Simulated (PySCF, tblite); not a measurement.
# C₄H₁₃AsSSi₂: geometry, infrared bands and NMR shifts

Wanted: the infrared bands and NMR shifts of C₄H₁₃AsSSi₂ (`C=C(C)[SiH2]S[Si@H](C)[AsH2]`), by calculation.

Programs: tblite 0.8.0 and PySCF 2.14.0, with density-fitted response routines of our own. Each step states its level of theory. These are calculated values for one molecule in the gas phase, unless marked as measured. Atoms are numbered from 0 throughout.

## 1. Starting geometry

21 atoms, charge 0, multiplicity 1; geometry from: force field or distance geometry start.

Bonds of the start (Å): C0–C1 1.33, C1–C2 1.51, C1–Si3 1.85, Si3–S4 2.15, S4–Si5 2.15, Si5–C6 1.86, Si5–As7 2.32, C0–H8 1.09, C0–H9 1.08, C2–H10 1.10, C2–H11 1.12, C2–H12 1.12, Si3–H13 1.48, Si3–H14 1.47, Si5–H15 1.49, C6–H16 1.11, C6–H17 1.12, C6–H18 1.10, As7–H19 1.56, As7–H20 1.57.

## 2. Relaxing the molecule with GFN2-xTB

The job: settings as JSON, then the geometry in Å.

```
{"job": {"kind": "relax", "xc": "GFN2-xTB", "basis": "xTB"}, "charge": 0, "multiplicity": 1}
C      2.155400     0.074000    -1.778000
C      2.007700     0.041500    -0.456500
C      2.355200     1.239200     0.387100
Si     1.409200    -1.507500     0.362200
S     -0.550100    -2.033900    -0.343400
Si    -1.497900    -0.316300     0.534500
C     -3.291300    -0.701300     0.838300
As    -1.344700     1.494700    -0.909800
H      1.911700    -0.790600    -2.388000
H      2.491800     0.976900    -2.267700
H      3.412900     1.505700     0.247100
H      1.712000     2.098600     0.072400
H      2.158300     1.050800     1.471600
H      1.376400    -1.344300     1.828300
H      2.336200    -2.600000     0.054800
H     -0.865200     0.028800     1.833300
H     -3.788000     0.182000     1.296100
H     -3.372100    -1.573100     1.534400
H     -3.784300    -0.951900    -0.114300
H     -2.442700     2.280500    -0.121100
H     -2.399500     0.862900    -1.884700
```

The run is started by

```bash
$ OMP_NUM_THREADS=1 python probes_run.py task.json out
```

One launch serves the whole session: the jobs run in the order shown.

Standard output:

```text
step      E/eV     max force
  0    -660.40856    1.260
  1    -660.51441    0.663
  2    -660.57039    0.477
  3    -660.59414    0.386
  4    -660.61902    0.547
  5    -660.63321    0.435
  6    -660.64439    0.276
  7    -660.64976    0.154
  8    -660.65301    0.143
  9    -660.65611    0.158
 10    -660.66015    0.168
 11    -660.66455    0.190
 12    -660.66861    0.135
 13    -660.67223    0.137
 14    -660.67575    0.145
 15    -660.67930    0.137
 16    -660.68284    0.123
 17    -660.68610    0.130
 18    -660.68886    0.119
 19    -660.69105    0.097
 20    -660.69285    0.119
 21    -660.69462    0.119
 22    -660.69675    0.154
 23    -660.69908    0.140
 24    -660.70099    0.089
 25    -660.70224    0.076
 26    -660.70338    0.069
 27    -660.70502    0.092
 28    -660.70709    0.115
 29    -660.70894    0.085
 30    -660.71016    0.080
 31    -660.71107    0.073
 32    -660.71204    0.072
 33    -660.71316    0.070
 34    -660.71429    0.077
 35    -660.71537    0.081
 36    -660.71647    0.081
 37    -660.71749    0.062
 38    -660.71820    0.055
 39    -660.71862    0.046
 40    -660.71894    0.037
 41    -660.71931    0.049
 42    -660.71981    0.061
 43    -660.72042    0.072
 44    -660.72111    0.073
 45    -660.72194    0.071
 46    -660.72294    0.091
 47    -660.72403    0.098
 48    -660.72493    0.078
 49    -660.72549    0.049
 50    -660.72586    0.039
 51    -660.72623    0.052
 52    -660.72675    0.067
 53    -660.72745    0.063
 54    -660.72818    0.060
 55    -660.72879    0.048
 56    -660.72930    0.073
 57    -660.72984    0.078
 58    -660.73048    0.061
 59    -660.73111    0.061
 60    -660.73162    0.054
 61    -660.73206    0.059
 62    -660.73254    0.056
 63    -660.73305    0.047
 64    -660.73349    0.040
 65    -660.73383    0.040
 66    -660.73416    0.048
 67    -660.73454    0.058
 68    -660.73499    0.055
 69    -660.73548    0.057
 70    -660.73588    0.038
 71    -660.73615    0.040
 72    -660.73641    0.050
 73    -660.73667    0.042
 74    -660.73696    0.051
 75    -660.73727    0.052
 76    -660.73761    0.047
 77    -660.73803    0.046
 78    -660.73860    0.069
 79    -660.73937    0.081
 80    -660.74015    0.070
 81    -660.74079    0.061
 82    -660.74138    0.071
 83    -660.74209    0.078
 84    -660.74302    0.113
 85    -660.74417    0.102
 86    -660.74577    0.080
 87    -660.74691    0.070
 88    -660.74892    0.117
 89    -660.75007    0.156
 90    -660.75300    0.133
 91    -660.75496    0.114
 92    -660.75786    0.147
 93    -660.75968    0.120
 94    -660.76242    0.098
 95    -660.76511    0.089
 96    -660.76600    0.074
 97    -660.76792    0.074
 98    -660.76995    0.095
 99    -660.77228    0.112
100    -660.77433    0.094
101    -660.77548    0.097
102    -660.77625    0.053
103    -660.77683    0.057
104    -660.77799    0.082
105    -660.77889    0.081
106    -660.77984    0.080
107    -660.78069    0.071
108    -660.78166    0.078
109    -660.78267    0.095
110    -660.78346    0.094
111    -660.78424    0.055
112    -660.78471    0.050
113    -660.78509    0.061
114    -660.78548    0.061
115    -660.78614    0.061
116    -660.78696    0.067
117    -660.78781    0.070
118    -660.78859    0.080
119    -660.78929    0.070
120    -660.78988    0.053
121    -660.79028    0.034
122    -660.79057    0.031
123    -660.79079    0.028
124    -660.79097    0.026
125    -660.79109    0.023
126    -660.79116    0.016
127    -660.79121    0.015
128    -660.79126    0.015
129    -660.79131    0.014
130    -660.79136    0.015
131    -660.79140    0.020
132    -660.79143    0.021
133    -660.79148    0.017
134    -660.79152    0.016
135    -660.79156    0.015
136    -660.79161    0.016
137    -660.79165    0.016
138    -660.79169    0.015
139    -660.79173    0.017
140    -660.79176    0.013
141    -660.79180    0.013
142    -660.79185    0.014
143    -660.79191    0.017
144    -660.79198    0.019
145    -660.79206    0.018
146    -660.79214    0.019
147    -660.79223    0.019
148    -660.79231    0.021
149    -660.79238    0.017
150    -660.79245    0.020
151    -660.79251    0.019
152    -660.79259    0.023
153    -660.79267    0.023
154    -660.79274    0.020
155    -660.79281    0.020
156    -660.79288    0.019
157    -660.79294    0.023
158    -660.79298    0.018
159    -660.79301    0.010
160    -660.79303    0.014
161    -660.79306    0.011
162    -660.79309    0.016
163    -660.79312    0.015
164    -660.79315    0.010
```

Step by step: (not every step is listed)

```
step  energy from step 0 (eV)  largest force (eV/Å)
   0                   0.0000                1.2600
   1                  -0.1059                0.6629
   2                  -0.1618                0.4771
   3                  -0.1856                0.3862
   4                  -0.2105                0.5465
   5                  -0.2246                0.4353
   6                  -0.2358                0.2760
   7                  -0.2412                0.1539
   8                  -0.2445                0.1425
  23                  -0.2905                0.1402
  38                  -0.3096                0.0553
  53                  -0.3189                0.0626
  68                  -0.3264                0.0549
  83                  -0.3335                0.0783
  98                  -0.3614                0.0945
 113                  -0.3765                0.0612
 128                  -0.3827                0.0154
 143                  -0.3834                0.0173
 158                  -0.3844                0.0176
 159                  -0.3845                0.0105
 160                  -0.3845                0.0142
 161                  -0.3845                0.0114
 162                  -0.3845                0.0157
 163                  -0.3846                0.0148
 164                  -0.3846                0.0099
```

Close pairs (by a distance rule), those that changed most:

| bond | before (Å) | after (Å) | change (Å) |
| --- | --- | --- | --- |
| As7–H20 | 1.569 | 1.496 | -0.074 |
| As7–H19 | 1.564 | 1.505 | -0.059 |
| Si5–C6 | 1.859 | 1.901 | +0.042 |
| C1–Si3 | 1.851 | 1.891 | +0.039 |
| S4–Si5 | 2.149 | 2.184 | +0.034 |
| C6–H17 | 1.119 | 1.086 | -0.033 |
| C2–H11 | 1.119 | 1.089 | -0.029 |
| C6–H16 | 1.112 | 1.087 | -0.025 |

The end geometry stands in the next job.

## 3. Infrared spectrum with GFN2-xTB

The job: settings as JSON, then the geometry in Å.

```
{"job": {"kind": "ir", "xc": "GFN2-xTB", "basis": "xTB"}, "charge": 0, "multiplicity": 1}
C      1.787194     0.215969    -1.808300
C      1.913924     0.082205    -0.492111
C      2.282861     1.242310     0.378497
Si     1.587822    -1.578851     0.350636
S     -0.481038    -2.080047     0.164493
Si    -1.483248    -0.222381     0.723368
C     -3.317055    -0.709568     0.838878
As    -1.048419     1.549420    -0.735429
H      1.534356    -0.622246    -2.438637
H      1.965759     1.156891    -2.312383
H      3.208624     1.032260     0.912197
H      2.408871     2.150549    -0.209425
H      1.504121     1.415279     1.126868
H      1.913276    -1.477803     1.772705
H      2.270063    -2.677414    -0.316372
H     -0.983551     0.076882     2.081149
H     -3.918110     0.151821     1.118692
H     -3.480356    -1.492034     1.573392
H     -3.679096    -1.076519    -0.118513
H     -2.431440     2.094192    -0.499407
H     -1.563479     0.786027    -1.913836
```

Standard output:

```text
mode    cm-1     km/mol
  1      24.9      0.14
  2      56.4      3.03
  3      75.8      0.72
  4      83.7      0.32
  5      88.4      1.15
  6     104.6      0.05
  7     131.6      0.34
  8     137.2      2.29
  9     145.2      9.22
 10     164.1      2.39
 11     175.6      2.73
 12     246.2      0.24
 13     326.1     11.27
 14     358.5      0.99
 15     391.9     10.91
 16     457.9     34.00
 17     492.6    151.81
 18     512.4     74.32
 19     575.9     97.03
 20     578.1     33.60
 21     619.3    117.96
 22     648.1      6.64
 23     668.7      2.38
 24     673.7     25.91
 25     684.1     39.24
 26     716.9    330.82
 27     750.3    143.75
 28     753.5    158.98
 29     818.7    177.35
 30     824.0     84.83
 31     898.2     43.23
 32     962.9      5.85
 33    1004.6    133.60
 34    1010.6     11.23
 35    1032.4      0.59
 36    1221.0      3.19
 37    1358.3     15.23
 38    1390.2      9.54
 39    1411.8      1.70
 40    1465.2      7.93
 41    1468.6      0.56
 42    1470.4      1.90
 43    1477.2      5.53
 44    1668.7      4.06
 45    1895.1    706.21
 46    1955.6    443.01
 47    2112.5    288.87
 48    2259.9    281.23
 49    2329.4    224.58
 50    2948.4     40.50
 51    3009.6     21.17
 52    3013.3     16.21
 53    3024.1     19.62
 54    3024.9     22.69
 55    3038.0     29.44
 56    3042.6     18.38
 57    3090.8     26.48
```

The strongest bands and the atoms that carry them (share of the mass-weighted mode):

| cm⁻¹ | km/mol | atoms |
| --- | --- | --- |
| 717 | 330.8 | H13 29 %, H14 27 %, Si3 15 % |
| 754 | 159.0 | H13 42 %, H14 38 % |
| 819 | 177.3 | H17 45 %, C6 16 %, H16 14 %, H18 14 % |
| 1895 | 706.2 | H19 99 % |
| 1956 | 443.0 | H20 99 % |
| 2112 | 288.9 | H15 97 % |
| 2260 | 281.2 | H13 96 % |
| 2329 | 224.6 | H14 97 % |

## 4. NMR shieldings: PBE0/pcSseg-1

Same as in step 3 but for these lines:

```diff
@@ -1,2 +1,2 @@
-{"job": {"kind": "ir", "xc": "GFN2-xTB", "basis": "xTB"}, "charge": 0, "multiplicity": 1}
+{"job": {"kind": "nmr", "xc": "PBE0", "basis": "pcSseg-1"}, "charge": 0, "multiplicity": 1}
 C      1.787194     0.215969    -1.808300
```

Level: GIAO PBE0/pcSseg-1 NMR shielding, non-relativistic, gas phase.

Standard output:

```text
coarse grid: 79328 points
cycle   1  E = -3372.1278422983  dE = -2.990e-01  |g| = 8.121e-01  |ddm| = 4.229e+00
cycle   2  E = -3372.1160061190  dE =  1.184e-02  |g| = 6.928e-01  |ddm| = 1.117e+00
cycle   3  E = -3372.2001987454  dE = -8.419e-02  |g| = 1.127e-01  |ddm| = 7.493e-01
cycle   4  E = -3372.2034036949  dE = -3.205e-03  |g| = 2.901e-02  |ddm| = 1.738e-01
cycle   5  E = -3372.2036170611  dE = -2.134e-04  |g| = 1.224e-02  |ddm| = 4.736e-02
cycle   6  E = -3372.2036552202  dE = -3.816e-05  |g| = 2.777e-03  |ddm| = 1.263e-02
cycle   7  E = -3372.2036571302  dE = -1.910e-06  |g| = 8.201e-04  |ddm| = 3.358e-03
final grid: 163344 points
cycle   8  E = -3372.2037077882  dE =  4.023e-08  |g| = 1.068e-03  |ddm| = 3.036e-03
cycle   9  E = -3372.2037074318  dE =  3.564e-07  |g| = 1.572e-03  |ddm| = 2.435e-03
cycle  10  E = -3372.2037080814  dE = -6.496e-07  |g| = 2.130e-04  |ddm| = 1.490e-03
cycle  11  E = -3372.2037080937  dE = -1.233e-08  |g| = 1.703e-05  |ddm| = 2.219e-04
cycle  12  E = -3372.2037080938  dE = -9.913e-11  |g| = 6.759e-06  |ddm| = 3.406e-05
converged SCF energy = -3372.2037080938

GIAO shielding tensors (ppm)
atom      isotropic    diamagn.    paramagn.     s11        s22        s33       span
  0 C       42.091     254.774    -212.682    -80.607     53.335    153.546    234.153
  1 C       31.792     266.467    -234.675    -86.592      5.215    176.752    263.344
  2 C      155.267     247.098     -91.831    142.866    145.156    177.780     34.915
  3 Si     385.024     881.922    -496.898    354.306    390.832    409.934     55.628
  4 S      733.859    1062.108    -328.249    646.438    756.796    798.342    151.903
  5 Si     346.809     881.155    -534.346    299.723    369.201    371.502     71.779
  6 C      179.077     253.455     -74.378    163.197    181.020    193.014     29.817
  7 As    1910.404    2881.452    -971.048   1768.579   1953.655   2008.979    240.400
  8 H       25.615      32.807      -7.192     20.787     25.651     30.407      9.620
  9 H       25.400      32.052      -6.652     20.329     26.047     29.824      9.496
 10 H       29.483      28.174       1.308     25.409     27.349     35.691     10.282
 11 H       29.705      30.647      -0.941     26.075     28.216     34.825      8.750
 12 H       29.440      31.891      -2.451     26.460     30.095     31.764      5.304
 13 H       26.782      30.121      -3.340     23.124     24.967     32.254      9.130
 14 H       26.751      29.626      -2.875     23.027     24.077     33.149     10.122
 15 H       26.273      30.944      -4.671     23.671     24.209     30.939      7.268
 16 H       31.357      29.575       1.782     26.293     29.081     38.695     12.402
 17 H       30.838      29.288       1.550     25.542     28.230     38.742     13.199
 18 H       30.943      30.782       0.162     27.069     29.262     36.499      9.429
 19 H       29.895      31.560      -1.665     21.935     24.693     43.057     21.122
 20 H       29.940      32.734      -2.794     23.654     25.593     40.572     16.917
```

It took 2.4 min on 1 thread of Arm Neoverse N1, shared host; peak memory 1.1 GiB.

The references, computed at this level on geometries of the same kind, shield at (ppm): ¹H TMS 31.72, ¹³C TMS 186.9, ²⁹Si TMS 349.2, ³³S CS2 504, ⁷⁵As AsH3 1989. Their shielding less the atom's gives the shift. The references are single molecules in the gas phase. Shifts against hydride references such as AlH4− lie on their own scale. Atoms listed in one row are averaged.

| atoms | environment | σ (ppm) | δ (ppm) |
| --- | --- | --- | --- |
| C1 | fully substituted alkene carbon | 31.8 | 155.1 |
| C0 | terminal =CH2 carbon | 42.1 | 144.8 |
| C2 | allylic methyl carbon | 155.3 | 31.7 |
| C6 | methyl carbon bonded to Si | 179.1 | 7.8 |
| H9 | hydrogen on a terminal =CH2 carbon | 25.40 | 6.32 |
| H8 | hydrogen on a terminal =CH2 carbon | 25.62 | 6.10 |
| H15 | hydrogen on a silicon bonded to C, As, S | 26.27 | 5.44 |
| H14 | hydrogen on a silicon bonded to C, S | 26.75 | 4.97 |
| H13 | hydrogen on a silicon bonded to C, S | 26.78 | 4.94 |
| H10, H11, H12 | hydrogen on an allylic methyl carbon | 29.54 | 2.17 |
| H19, H20 | hydrogen on an arsenic bonded to Si | 29.92 | 1.80 |
| H16, H17, H18 | hydrogen on a methyl carbon bonded to Si | 31.05 | 0.67 |
| Si5 | silicon bonded to C, As, S, H | 346.8 | 2.3 |
| Si3 | silicon bonded to C, S, 2 H | 385.0 | -35.9 |
| S4 | sulfur bonded to 2 Si | 734 | -230 |
| As7 | arsenic bonded to Si, 2 H | 1910 | 78 |

The run also stored atomic charges by several schemes (e):

```
atoms  Mulliken    IAO  Hirshfeld  ESP fit
   C0     -0.06  -0.29      -0.09    -0.47
   C1     -0.66  -0.26      -0.08     0.07
   C2     -0.16  -0.41      -0.12    -0.50
  Si3      0.64   0.68       0.31     0.36
   S4     -0.52  -0.44      -0.19    -0.41
  Si5      0.63   0.63       0.28     0.60
   C6     -0.61  -0.70      -0.21    -0.74
  As7     -0.34  -0.04       0.06    -0.19
```

Mayer bond orders: C0–C1 1.95, C1–C2 1.04, C1–Si3 0.84, Si3–S4 0.97, S4–Si5 0.94, Si5–C6 0.97, Si5–As7 0.92.

The fields below are evaluated on a grid from the run's orbitals.

Frontier orbitals at PBE0/pcSseg-1, with the share of their density that lies nearest to each atom:

```csv
orbital,energy (eV),lies on
HOMO,-6.86,S4 48 %; As7 19 %; C1 6 %
LUMO,-0.77,"C0, C1 about 22 % each; Si3 11 %; S4 8 %"
```

ELF in a plane through or near 6 of the atoms.

Ten even steps from ' ' (0.00) to '@' (1.00):
```
                                                        
                                                        
                                                        
                            ..                          
              --##++      ::--****--                    
            ..@@@@@@--    ::**@@@@%%..                  
            --@@@@@@##..  ::##@@@@@@--                  
            ..%%@@@@**==..  ==%%@@**                    
            ::++++**--**--    ::::..    ::##**..        
          ..++**##==++++::            ..%%@@@@++        
          ..==++++==::..    --==--..  ::@@@@@@**        
              ....::--::::++##%%##++    ==##**..        
                ..::--..==%%++..++##..    ..            
              ..##@@%%----%%--++::%%--                  
              ##@@@@@@%%--++##%%@@%%==                  
              %%@@@@@@%%::..++%%%%##==                  
              --%%@@%%==    ::++++==..                  
                  ....                                  
                                                        
                                                        
```
The map spans 13.2 Å across and 10.2 Å up, centred on the molecule. Atoms in the plane (x, y in Å): C0 (-2.1, 0.8), S4 (0.7, -1.7), H9 (-2.5, 1.8), H14 (-2.0, -2.5), H18 (3.7, -0.1), H20 (1.1, 2.0).

On the surface of density 0.002 e/bohr³ the electrostatic potential runs from -0.97 V near S4 to 1.04 V near H13.

## 5. Outcome

| quantity | value |
| --- | --- |
| strongest single infrared mode (GFN2-xTB) | 1895 cm⁻¹, 706 km/mol |
| zero-point energy (GFN2-xTB) | 92.7 kcal/mol |
| ¹³C shifts against TMS (PBE0/pcSseg-1) | 155.1, 144.8, 31.7, 7.8 ppm |
| ¹H shifts against TMS (PBE0/pcSseg-1, means over atoms taken as alike) | 6.32, 6.10, 5.44, 4.97, 4.94, 2.17, 1.80, 0.67 ppm |
| ²⁹Si shifts against TMS (PBE0/pcSseg-1) | 2.3, -35.9 ppm |
| ³³S shifts against CS2 (PBE0/pcSseg-1) | -230 ppm |
| ⁷⁵As shifts against AsH3 (PBE0/pcSseg-1) | 78 ppm |
| surface potential, least and greatest | -0.97 V and 1.04 V |

Over 164 steps the energy fell by 0.385 eV; of the close pairs, As7–H20 changed most, 1.569 to 1.496 Å. All 57 modes are real, so the xTB geometry is a minimum. The strongest single mode, at 1895 cm⁻¹, moves mainly H19. Unscaled tight-binding wavenumbers are off by several per cent, some by more. Its intensities can rank the bands wrongly. The most deshielded carbon is C1 (fully substituted alkene carbon), at 155.1 ppm: an sp2 carbon of a C=C bond. At PBE0/pcSseg-1: The largest span, 263 ppm, is at C1, where the paramagnetic term is -235 ppm. At PBE0/pcSseg-1, counted by nearest atom on the grid, the HOMO lies on S4 48 %; As7 19 %, the LUMO on C0, C1 about 22 % each; Si3 11 %. Spin-orbit coupling is left out, which matters for shieldings and couplings at and beside the heavy atoms.
